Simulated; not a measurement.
# Rb3S2: which structure is lowest

Aim: relax 2 candidate structures of Rb3S2 by the same steps and rank them by energy.

Method: DFT PBE, scalar-relativistic, plane waves, PAW.

1 further run of the same task is left out (it didn't finish).

### Step 1. The structure to begin with

It takes space group R32 (No. 155, trigonal). Conventional cell: a = 7.568 Å, b = 7.568 Å, c = 9.400 Å, α = 90.00°, β = 90.00°, γ = 120.00°. Rb (site symmetry 2) has 4 S at 2.98 to 3.03 Å and 4 Rb at 3.30 to 3.34 Å as nearest neighbours. S (site symmetry 3) has 6 Rb at 2.98 to 3.03 Å as nearest neighbours.

Structure file:

```cif
data_structure
_symmetry_space_group_name_H-M 'R32:H'
_symmetry_Int_Tables_number 155
_cell_length_a 7.5679
_cell_length_b 7.5679
_cell_length_c 9.4003
_cell_angle_alpha 90.000
_cell_angle_beta 90.000
_cell_angle_gamma 120.000
_cell_volume 466.25
loop_
_atom_site_label
_atom_site_type_symbol
_atom_site_symmetry_multiplicity
_atom_site_Wyckoff_symbol
_atom_site_fract_x
_atom_site_fract_y
_atom_site_fract_z
_atom_site_occupancy
Rb1 Rb 9 e 0.33333 0.41157 0.16667 1
S1 S 6 c 0.33333 0.66667 0.91877 1
```

This is candidate A: Ni3S2 type (R32, No. 155).

### Step 2. Quick check of gap, pressure and forces (candidate A)

File input.yaml:

```yaml
crystal:
  lattice:
    - [3.7839413188, 2.184659539, 3.1334391111]
    - [-3.7839413188, 2.184659539, 3.1334391111]
    - [0.0, -4.3693190779, 3.1334391111]
  atoms:
    - { symbol: Rb, position: [0.5, 0.2449, 0.7551] }
    - { symbol: Rb, position: [0.7551, 0.5, 0.2449] }
    - { symbol: Rb, position: [0.2449, 0.7551, 0.5] }
    - { symbol: S, position: [0.2521, 0.2521, 0.2521] }
    - { symbol: S, position: [0.7479, 0.7479, 0.7479] }
basis:
  ecutwfc: 420
kpoints:
  mp_grid: { grid: [3, 3, 3] }
hamiltonian:
  xc: pbe
scf:
  occupations: { method: gaussian, width: 0.1 }
  lower_state_search: "off"
output:
  forces: true
  stress: true
  eigenvalues: true
```

The run is started by

```bash
> dft run input.yaml --threads 1 --pin off --max-ram 2560MiB --backend cpu --events-out ev --progress --plain --runs-dir out
```

What it wrote, cut to the lines that bear on the results:

```text
Warning: RAYON_NUM_THREADS=1 ignored (pool sized by the plan → 1); use --threads N
[...]
Pseudopotentials: kind: paw
Pseudopotential: Rb, paw, valence charge 9, recommended cutoff 420 eV (normal), Rb.paw
Pseudopotential: S, paw, valence charge 6, recommended cutoff 420 eV (normal), S.paw
Functional definition: PBE
[...]
Crystal: 5 atoms, lattice volume = 155.418 Å³
Basis set: ecut = 420 eV, 3005 PW (Γ), exchange–correlation on 72×72×72 points (8 copies of the dense FFT grid, shifted against one another)
Bands: 25, of which v1, the nominal top of the filled ones, is band 20 counted from 1 (19 counted from 0)
Symmetry: 6 space group operations
Space group: R32 (ITA 155), of the structure as read, at distance tolerance 5.4e-5 Å
[...]
SCF converged after 8 iterations
Free energy (F): -11608.179123 eV
[...]
E sigma→0 (E₀):  -11608.150335 eV
Entropy (-TS):   -0.057575 eV (-11.515 meV/atom)
Fermi energy:    4.111437 eV
[...]
--- Forces (eV/Å), atoms counted from 1 ---
  atom   1  Rb     0.20478049    -0.35469020     0.00000000
  atom   2  Rb     0.20478049     0.35469020    -0.00000000
  atom   3  Rb    -0.40956097     0.00000000     0.00000000
  atom   4  S      0.00000000    -0.00000000    -0.54071960
  atom   5  S      0.00000000     0.00000000     0.54071960
[...]
--- Stress (GPa, compression-positive) ---
        8.209834       0.000000       0.000000
        0.000000       8.209834       0.000000
        0.000000       0.000000       9.689537
  P = ⅓ Tr σ = 8.7031 GPa (87.031 kbar)
--- Band table (eV; the first three rows and the last of 6) ---
[... band rows left out ...]
[...]
```

Wall time 1.4 s (1 thread of Intel Xeon 6975P-C (Granite Rapids), shared host); peak memory 0.36 GiB.

The probe gives pressure 8.7 GPa, largest force 0.54 eV/Å, gap on this mesh none (metal). Stress or forces are large, so a loose relaxation on a coarse mesh comes first.

### Step 3. Coarse relaxation (candidate A)

Changes to input.yaml since step 2:

```diff
@@ -24 +24,6 @@
   eigenvalues: true
+relax:
+  adjacent_minimum: "off"
+  f_tol: 0.04
+  max_steps: 70
+  cell: { stress_tol: 0.4 }
```

The run is started by

```bash
> dft run input.yaml --threads 1 --pin off --max-ram 2560MiB --backend cpu --events-out ev --progress --plain --runs-dir out
```

What it wrote:

```text
Warning: RAYON_NUM_THREADS=1 ignored (pool sized by the plan → 1); use --threads N
Engine: dft, x86_64-unknown-linux-gnu
[... 4 set-up lines as earlier in the session ...]
  parameter kappa = 0.804
  parameter beta = 0.06672455060314922
  exchange = pbe_x(kappa = kappa, mu = beta*pi^2/3)
  correlation = pbe_c(beta = beta)
Crystal: 5 atoms, lattice volume = 155.418 Å³
Basis set: ecut = 420 eV, 3005 PW (Γ), exchange–correlation on 72×72×72 points (8 copies of the dense FFT grid, shifted against one another)
Bands: 25, of which v1, the nominal top of the filled ones, is band 20 counted from 1 (19 counted from 0)
[... 2 set-up lines as earlier in the session ...]
k-points: 6 of 27 (time reversal used)
Non-local potential: Rb, projectors of the file, l = 0: 3, l = 1: 2, l = 2: 2
Non-local potential: S, projectors of the file, l = 0: 2, l = 1: 2, l = 2: 2
PAW form: soft (Blöchl's): semilocal exchange-correlation on the pseudo side does not see the compensation charge
PAW one-centre angular grid: Rb, 110 points (default); XC on 64 Gauss nodes
PAW one-centre angular grid: S, 110 points (default); XC on 64 Gauss nodes
Initial density: superposition of atomic densities (neutral atoms: chi_scale 0, normalization atom), corrected by the library's trained network
Initial wavefunctions: pseudopotential atomic-orbital guess
Functional: x = pbe(κ = 0.804, μ = 0.2195149727645171), c = pbe(β = 0.06672455060314922)
SCF iter   1: F=—  HF=-11608.181064 eV  |F-HF|=—  |Δ(HF+E_count)|=         —  Δρ=2.52e-3  dr2=1.27e-2  ethr=1.77e-3  ⟨swp⟩=9.2  Hψ=851  notcnv=0
preconditioner: auto → LDOS  [metal: Δε(μ)=0.017 eV  Ē_g=11.892 eV  σ=0.100 eV  W_gap=0.09  n_scr=26 (ndim 8)  ℏωp=17.1 eV  f_vac=0.086  D(μ)=11.42/eV (n_scr^D=122)  β→1.0]
SCF iter   2: F=—  HF=-11608.180707 eV  |F-HF|=—  |Δ(HF+E_count)|=   3.57e-4  Δρ=2.38e-3  dr2=8.41e-3  ethr=3.26e-5  ⟨swp⟩=2.0  Hψ=300  notcnv=0
SCF iter   3: F=—  HF=-11608.179094 eV  |F-HF|=—  |Δ(HF+E_count)|=   1.61e-3  Δρ=4.01e-4  dr2=5.41e-4  ethr=2.16e-5  ⟨swp⟩=2.8  Hψ=260  notcnv=0
SCF iter   4: F=—  HF=-11608.179054 eV  |F-HF|=—  |Δ(HF+E_count)|=   4.01e-5  Δρ=1.79e-4  dr2=1.06e-4  ethr=1.39e-6  ⟨swp⟩=2.2  Hψ=205  notcnv=0
SCF iter   5: F=—  HF=-11608.179037 eV  |F-HF|=—  |Δ(HF+E_count)|=   1.72e-5  Δρ=6.66e-5  dr2=1.53e-5  ethr=2.72e-7  ⟨swp⟩=2.8  Hψ=240  notcnv=0
SCF iter   6: F=—  HF=-11608.179123 eV  |F-HF|=—  |Δ(HF+E_count)|=   8.59e-5  Δρ=2.77e-5  dr2=1.36e-6  ethr=3.92e-8  ⟨swp⟩=3.0  Hψ=246  notcnv=0
SCF iter   7: F=—  HF=-11608.179123 eV  |F-HF|=—  |Δ(HF+E_count)|=   7.65e-8  Δρ=7.69e-6  dr2=1.32e-7  ethr=3.49e-9  ⟨swp⟩=2.3  Hψ=234  notcnv=0
SCF iter   8: F=-11608.179123 eV  HF=-11608.179123 eV  |F-HF|=2.82e-9  |Δ(HF+E_count)|=   4.32e-8  Δρ=1.30e-6  dr2=2.76e-9  ethr=2.56e-10  ⟨swp⟩=10.0  Hψ=748  notcnv=0
SCF 1 converged in 8 iterations: F = -11608.179123 eV  dr2 = 2.76e-9
relax step   1: F+E_penalty+E_count = -11608.17912287 eV  Δ(F+E_penalty+E_count) = +0.000e0 eV  max|allowed force component| = 5.407e-1 eV/Å  Δτ_max = 0.0000 Å  P = +8.703 GPa  Ω = 155.418 Å³  (8 SCF iters, dr2 threshold 1.00e-7 eV, accepted)
Crystal: 5 atoms, lattice volume = 177.537 Å³
Basis set: ecut = 420 eV, 3467 PW (Γ), exchange–correlation on 72×72×72 points (8 copies of the dense FFT grid, shifted against one another)
Initial density: handed on by an earlier stage of this run
Initial wavefunctions: those handed on with the density
iter 1 solved again at ethr=1.80e-4 eV; its pass at ethr=3.10e-3 eV (dr2=7.03e-2 eV) is discarded
SCF iter   1: F=—  HF=-11609.063373 eV  |F-HF|=—  |Δ(HF+E_count)|=         —  Δρ=3.36e-3  dr2=6.99e-2  ethr=1.80e-4  ⟨swp⟩=1.0  Hψ=835  notcnv=0
preconditioner: auto → LDOS  [metal: Δε(μ)=0.046 eV  Ē_g=11.842 eV  σ=0.100 eV  W_gap=0.24  n_scr=26 (ndim 8)  ℏωp=16.0 eV  f_vac=0.141  D(μ)=13.00/eV (n_scr^D=146)  β→1.0]
SCF iter   2: F=—  HF=-11609.049528 eV  |F-HF|=—  |Δ(HF+E_count)|=   1.38e-2  Δρ=2.90e-3  dr2=1.83e-2  ethr=1.79e-4  ⟨swp⟩=2.2  Hψ=275  notcnv=0
SCF iter   3: F=—  HF=-11609.047453 eV  |F-HF|=—  |Δ(HF+E_count)|=   2.07e-3  Δρ=6.48e-4  dr2=2.48e-3  ethr=4.69e-5  ⟨swp⟩=2.0  Hψ=241  notcnv=0
SCF iter   4: F=—  HF=-11609.047318 eV  |F-HF|=—  |Δ(HF+E_count)|=   1.34e-4  Δρ=3.32e-4  dr2=3.15e-4  ethr=6.37e-6  ⟨swp⟩=3.0  Hψ=257  notcnv=0
SCF iter   5: F=—  HF=-11609.047191 eV  |F-HF|=—  |Δ(HF+E_count)|=   1.28e-4  Δρ=9.61e-5  dr2=1.68e-5  ethr=8.08e-7  ⟨swp⟩=2.0  Hψ=186  notcnv=0
SCF iter   6: F=-11609.047202 eV  HF=-11609.047201 eV  |F-HF|=1.17e-6  |Δ(HF+E_count)|=   1.02e-5  Δρ=1.51e-5  dr2=3.58e-7  ethr=1.28e-9  ⟨swp⟩=6.2  Hψ=918  notcnv=0
SCF 2 converged in 6 iterations: F = -11609.047202 eV  dr2 = 3.58e-7
relax step   2: F+E_penalty+E_count = -11609.04720211 eV  Δ(F+E_penalty+E_count) = -8.681e-1 eV  max|allowed force component| = 1.219e-1 eV/Å  Δτ_max = 0.0363 Å  P = +3.771 GPa  Ω = 177.537 Å³  energy of the carried Pulay correction = -1.579e-4 eV  (6 SCF iters, dr2 threshold 5.00e-7 eV, accepted)
Crystal: 5 atoms, lattice volume = 197.207 Å³
Basis set: ecut = 420 eV, 3839 PW (Γ), exchange–correlation on 72×72×72 points (8 copies of the dense FFT grid, shifted against one another)
iter 1 solved again at ethr=1.63e-4 eV; its pass at ethr=3.10e-3 eV (dr2=6.35e-2 eV) is discarded
SCF iter   1: F=—  HF=-11609.450634 eV  |F-HF|=—  |Δ(HF+E_count)|=         —  Δρ=4.60e-3  dr2=6.51e-2  ethr=1.63e-4  ⟨swp⟩=1.0  Hψ=843  notcnv=0
preconditioner: auto → LDOS  [metal: Δε(μ)=0.047 eV  Ē_g=11.680 eV  σ=0.100 eV  W_gap=0.26  n_scr=26 (ndim 8)  ℏωp=15.2 eV  f_vac=0.167  D(μ)=14.98/eV (n_scr^D=172)  β→1.0]
SCF iter   2: F=—  HF=-11609.448966 eV  |F-HF|=—  |Δ(HF+E_count)|=   1.67e-3  Δρ=3.44e-3  dr2=3.62e-2  ethr=1.63e-4  ⟨swp⟩=2.3  Hψ=284  notcnv=0
SCF iter   3: F=—  HF=-11609.438738 eV  |F-HF|=—  |Δ(HF+E_count)|=   1.02e-2  Δρ=3.29e-4  dr2=2.96e-4  ethr=9.27e-5  ⟨swp⟩=2.0  Hψ=241  notcnv=0
SCF iter   4: F=—  HF=-11609.438849 eV  |F-HF|=—  |Δ(HF+E_count)|=   1.11e-4  Δρ=1.38e-4  dr2=6.87e-5  ethr=7.60e-7  ⟨swp⟩=2.0  Hψ=252  notcnv=0
SCF iter   5: F=—  HF=-11609.438857 eV  |F-HF|=—  |Δ(HF+E_count)|=   7.50e-6  Δρ=1.16e-4  dr2=3.26e-5  ethr=1.76e-7  ⟨swp⟩=2.0  Hψ=184  notcnv=0
SCF iter   6: F=—  HF=-11609.438852 eV  |F-HF|=—  |Δ(HF+E_count)|=   4.56e-6  Δρ=4.14e-5  dr2=6.98e-6  ethr=8.36e-8  ⟨swp⟩=2.2  Hψ=190  notcnv=0
SCF iter   7: F=—  HF=-11609.438852 eV  |F-HF|=—  |Δ(HF+E_count)|=   3.58e-7  Δρ=1.84e-5  dr2=1.45e-6  ethr=1.79e-8  ⟨swp⟩=2.0  Hψ=183  notcnv=0
SCF iter   8: F=-11609.438852 eV  HF=-11609.438852 eV  |F-HF|=2.49e-8  |Δ(HF+E_count)|=   1.48e-7  Δρ=5.85e-6  dr2=8.90e-8  ethr=1.28e-9  ⟨swp⟩=7.2  Hψ=695  notcnv=0
SCF 3 converged in 8 iterations: F = -11609.438852 eV  dr2 = 8.90e-8
relax step   3: F+E_penalty+E_count = -11609.43885183 eV  Δ(F+E_penalty+E_count) = -3.916e-1 eV  max|allowed force component| = 1.379e-1 eV/Å  Δτ_max = 0.1229 Å  P = +1.735 GPa  Ω = 197.207 Å³  energy of the carried Pulay correction = -2.817e-4 eV  (8 SCF iters, dr2 threshold 5.00e-7 eV, accepted)
[... 13 lines left out ...]
relax step   4: F+E_penalty+E_count = -11609.64068111 eV  Δ(F+E_penalty+E_count) = -2.018e-1 eV  max|allowed force component| = 9.400e-2 eV/Å  Δτ_max = 0.1488 Å  P = +0.742 GPa  Ω = 212.604 Å³  energy of the carried Pulay correction = -3.696e-4 eV  (8 SCF iters, dr2 threshold 5.00e-7 eV, accepted)
[... 13 lines left out ...]
relax step   5: F+E_penalty+E_count = -11609.73075204 eV  Δ(F+E_penalty+E_count) = -9.007e-2 eV  max|allowed force component| = 4.374e-2 eV/Å  Δτ_max = 0.1182 Å  P = +0.172 GPa  Ω = 223.520 Å³  energy of the carried Pulay correction = -4.277e-4 eV  (8 SCF iters, dr2 threshold 5.00e-7 eV, accepted)
[... 13 lines left out ...]
relax step   6: F+E_penalty+E_count = -11609.77446293 eV  Δ(F+E_penalty+E_count) = -4.371e-2 eV  max|allowed force component| = 1.598e-2 eV/Å  Δτ_max = 0.0769 Å  P = +0.133 GPa  Ω = 224.110 Å³  energy of the carried Pulay correction = -4.307e-4 eV  (8 SCF iters, dr2 threshold 5.00e-7 eV, accepted)
[... 14 lines left out ...]
relax step   7: F+E_penalty+E_count = -11609.78066778 eV  Δ(F+E_penalty+E_count) = -6.205e-3 eV  max|allowed force component| = 3.906e-2 eV/Å  Δτ_max = 0.0352 Å  P = -0.049 GPa  Ω = 226.703 Å³  energy of the carried Pulay correction = -4.440e-4 eV  (9 SCF iters, accepted)
Basis set: ecut = 420 eV, 4453 PW (Γ), exchange–correlation on 90×90×90 points (8 copies of the dense FFT grid, shifted against one another)
Initial wavefunctions: pseudopotential atomic-orbital guess (no wavefunctions were taken with the density)
iter 1 solved again at ethr=1.79e-7 eV; its pass at ethr=3.10e-3 eV (dr2=6.97e-5 eV) is discarded
SCF iter   1: F=—  HF=-11609.802134 eV  |F-HF|=—  |Δ(HF+E_count)|=         —  Δρ=4.37e-4  dr2=5.35e-5  ethr=1.79e-7  ⟨swp⟩=3.8  Hψ=1222  notcnv=0
preconditioner: auto → LDOS  [insulator: Δε(μ)=2.427 eV  Ē_g=11.430 eV  σ=0.100 eV  W_gap=0.52  n_scr=26 (ndim 8)  ℏωp=14.2 eV  f_vac=0.201  D(μ)=16.37/eV (n_scr^D=190)  ε∞_Penn≈2.5  β→1.0]
SCF iter   2: F=—  HF=-11609.802256 eV  |F-HF|=—  |Δ(HF+E_count)|=   1.22e-4  Δρ=5.50e-5  dr2=4.73e-6  ethr=1.37e-7  ⟨swp⟩=2.0  Hψ=252  notcnv=0
SCF iter   3: F=—  HF=-11609.802258 eV  |F-HF|=—  |Δ(HF+E_count)|=   2.33e-6  Δρ=3.61e-5  dr2=2.24e-6  ethr=1.21e-8  ⟨swp⟩=2.0  Hψ=252  notcnv=0
SCF iter   4: F=—  HF=-11609.802198 eV  |F-HF|=—  |Δ(HF+E_count)|=   5.96e-5  Δρ=1.42e-5  dr2=3.44e-7  ethr=5.73e-9  ⟨swp⟩=1.0  Hψ=150  notcnv=0
SCF iter   5: F=—  HF=-11609.802198 eV  |F-HF|=—  |Δ(HF+E_count)|=   7.04e-8  Δρ=3.10e-6  dr2=1.60e-8  ethr=8.82e-10  ⟨swp⟩=1.0  Hψ=150  notcnv=0
SCF iter   6: F=-11609.802198 eV  HF=-11609.802198 eV  |F-HF|=9.82e-11  |Δ(HF+E_count)|=   1.48e-9  Δρ=2.83e-7  dr2=2.17e-10  ethr=8.21e-12  ⟨swp⟩=6.7  Hψ=693  notcnv=0
SCF 8 converged in 6 iterations: F = -11609.802198 eV  dr2 = 2.17e-10
relax step   8: F+E_penalty+E_count = -11609.80219839 eV  Δ(F+E_penalty+E_count) = -2.153e-2 eV  max|allowed force component| = 3.906e-2 eV/Å  Δτ_max = 0.0000 Å  P = +0.063 GPa  Ω = 226.703 Å³  stress off target by 1.47e-1 GPa  SCF on the basis re-selected at this cell (its energy is not comparable with the rows above)  (6 SCF iters)
basis re-selected at this cell: Δ(F+E_penalty+E_count) = -2.153e-2 eV, ΔP = +0.112 GPa vs the last step (what re-selecting the basis moved, of the pressure what is left beyond the Pulay correction that the steps carried, after the strain that the cell walked since its last selection, with what the two solves' SCF thresholds leave and, on support functions, any second-order correction that the steps lacked; it is no measure of the basis error at this ecutwfc). The dense FFT grid was sized anew with the basis: this SCF ran on 45×45×45 points, the steps before it on 36×36×36, so part of this shift can come from that change (see relax.cell in the input reference). This SCF's stress stands 1.47e-1 GPa from its target on what of the cell is left free (relax.cell.stress_tol is 4.00e-1 GPa) and its largest allowed force component is 3.91e-2 eV/Å (relax.f_tol is 4.00e-2 eV/Å): within both
SCF converged after 6 iterations
Free energy (F): -11609.802198 eV
Harris-Foulkes:  -11609.802198 eV  (|F-HF|=9.82e-11)
Internal energy: -11609.720289 eV  (E = F + TS)
E sigma→0 (E₀):  -11609.761244 eV
Entropy (-TS):   -0.081909 eV (-16.382 meV/atom)
Fermi energy:    1.641735 eV
--- Per-component energies (eV) ---
  E_band       = -313.824995
  E_kinetic    = 790.874183
  E_local      = -2279.630114  (includes V_loc(G=0)·N_el)
  E_nonlocal   = 576.196655
  E_hartree    = 652.489134
  E_xc         = -586.216784
  E_vxc        = -585.702225  (∫ρ·V_xc dr)
  E_paw        = -9054.357708  (= ΣΔE_a)
  E_vpaw       = -120.541780  (= ΣTr[D̂ρ^β])
  E_aug_tail   = 0.000001  (compensation charges beyond the density's cutoff)
  E_ewald      = -1709.075656
  E_smearing   = -0.081909  (= −TS)
  E_closure    = -0.000000  (closes the sum)
  Σ components = -11609.802198   (vs F -11609.802198, Δ=0.00e0)
--- Forces (eV/Å), atoms counted from 1 ---
  atom   1  Rb     0.01953031    -0.03382750     0.00000000
  atom   2  Rb     0.01953031     0.03382750    -0.00000000
  atom   3  Rb    -0.03906063     0.00000000    -0.00000000
  atom   4  S     -0.00000000    -0.00000000    -0.01039982
  atom   5  S     -0.00000000     0.00000000     0.01039982
  max |Σ_I F_I| component: 2.84e-16 eV/Å
--- Stress (GPa, compression-positive) ---
        0.020841       0.000000      -0.000000
        0.000000       0.020841       0.000000
       -0.000000       0.000000       0.147186
  P = ⅓ Tr σ = 0.0630 GPa (0.630 kbar)
--- Band table (eV; the first three rows and the last of 6) ---
  k-point 0: bands = ["-24.2553", "-24.2178", "-24.2178", "-8.7254", "-8.5445", "-8.4923", "-8.4923", "-8.4070", "-8.4070", "-8.2441", "-8.2441", "-8.2147", "-8.1929", "-7.7710", "1.2638", "1.2638", "1.4709", "1.5695", "1.5695", "1.5864", "4.0648", "6.7661", "6.7661", "6.9558", "7.9872"]
  k-point 1: bands = ["-24.2492", "-24.2274", "-24.2141", "-8.8466", "-8.7262", "-8.5288", "-8.4919", "-8.4047", "-8.3880", "-8.2999", "-8.2510", "-8.2350", "-7.7958", "-7.6937", "1.1585", "1.2086", "1.4237", "1.4413", "1.5310", "1.6219", "4.8837", "6.0719", "6.9570", "7.0523", "7.4208"]
  k-point 2: bands = ["-24.2433", "-24.2316", "-24.2155", "-8.9683", "-8.8580", "-8.5317", "-8.4558", "-8.4308", "-8.3616", "-8.2966", "-8.2464", "-8.1834", "-7.6779", "-7.5801", "0.9926", "1.1105", "1.4019", "1.4736", "1.5795", "1.6150", "5.2813", "6.3176", "6.4798", "7.1098", "7.2579"]
  k-point 5: bands = ["-24.2401", "-24.2276", "-24.2223", "-9.0622", "-8.9845", "-8.5341", "-8.4652", "-8.3764", "-8.3023", "-8.2911", "-8.2427", "-8.1931", "-7.5737", "-7.4964", "1.0018", "1.0879", "1.2266", "1.4719", "1.5573", "1.6079", "5.6165", "6.5216", "6.5873", "6.8833", "7.3784"]
--- Relaxed structure (7 steps of the walk, 7 accepted, 1 SCFs on fresh bases) ---
  F+E_penalty+E_count = -11609.80219839 eV   max|allowed force component| = 3.906e-2 eV/Å   (the final SCF, on the basis selected at the relaxed cell)
  cell:  # Å, volume = 226.7025 Å³
    - [4.03062393135498, 2.3270818117913716, 4.028294425870047]
    - [-4.03062393135498, 2.3270818117913716, 4.028294425870047]
    - [1.3922790542974269e-33, -4.654163623518464, 4.028294425907179]
  atoms:
    - { symbol: Rb, position: [0.5, 0.2096944763646958, 0.7903055236353044] }
    - { symbol: Rb, position: [0.7903055236353043, 0.5, 0.20969447636469563] }
    - { symbol: Rb, position: [0.2096944763646958, 0.7903055236353043, 0.5] }
    - { symbol: S, position: [0.30176325622700373, 0.30176325622700373, 0.3017632562270038] }
    - { symbol: S, position: [0.6982367437729963, 0.6982367437729963, 0.6982367437729962] }
```

Run time: 12 s. Hardware: 1 thread of Intel Xeon 6975P-C (Granite Rapids), shared host; peak memory 0.43 GiB.

The steps of the relaxation:

```
step  energy from step 1 (eV/cell)  largest force component (eV/Å)  pressure (GPa)  volume (Å³)
   1                        0.0000                          0.5407            8.70       155.42
   2                       -0.8681                          0.1219            3.77       177.54
   3                       -1.2597                          0.1379            1.74       197.21
   4                       -1.4616                          0.0940            0.74       212.60
   5                       -1.5516                          0.0437            0.17       223.52
   6                       -1.5953                          0.0160            0.13       224.11
   7                       -1.6015                          0.0391           -0.05       226.70
   8                       -1.6231                          0.0391            0.06       226.70
```

Step 1 is the start. Step 8 repeats the geometry before it on a plane-wave basis chosen anew for that cell, so its energy need not be comparable with the rows above.

Lengths and angles in the start's conventional setting:

|  | before | after | change |
| --- | --- | --- | --- |
| a (Å) | 7.568 | 8.061 | +6.5 % |
| b (Å) | 7.568 | 8.061 | +6.5 % |
| c (Å) | 9.400 | 12.085 | +28.6 % |
| volume (Å³/atom) | 31.08 | 45.34 | +45.9 % |
| shortest distance (Å) | 2.975 | 3.307 | +11.2 % |
| space group (0.01 Å) | R32 | R32 | same |

The run keeps the 6 symmetry operations of the start, so it could not have lowered the symmetry.

(Part 1 of 4 ends here.)
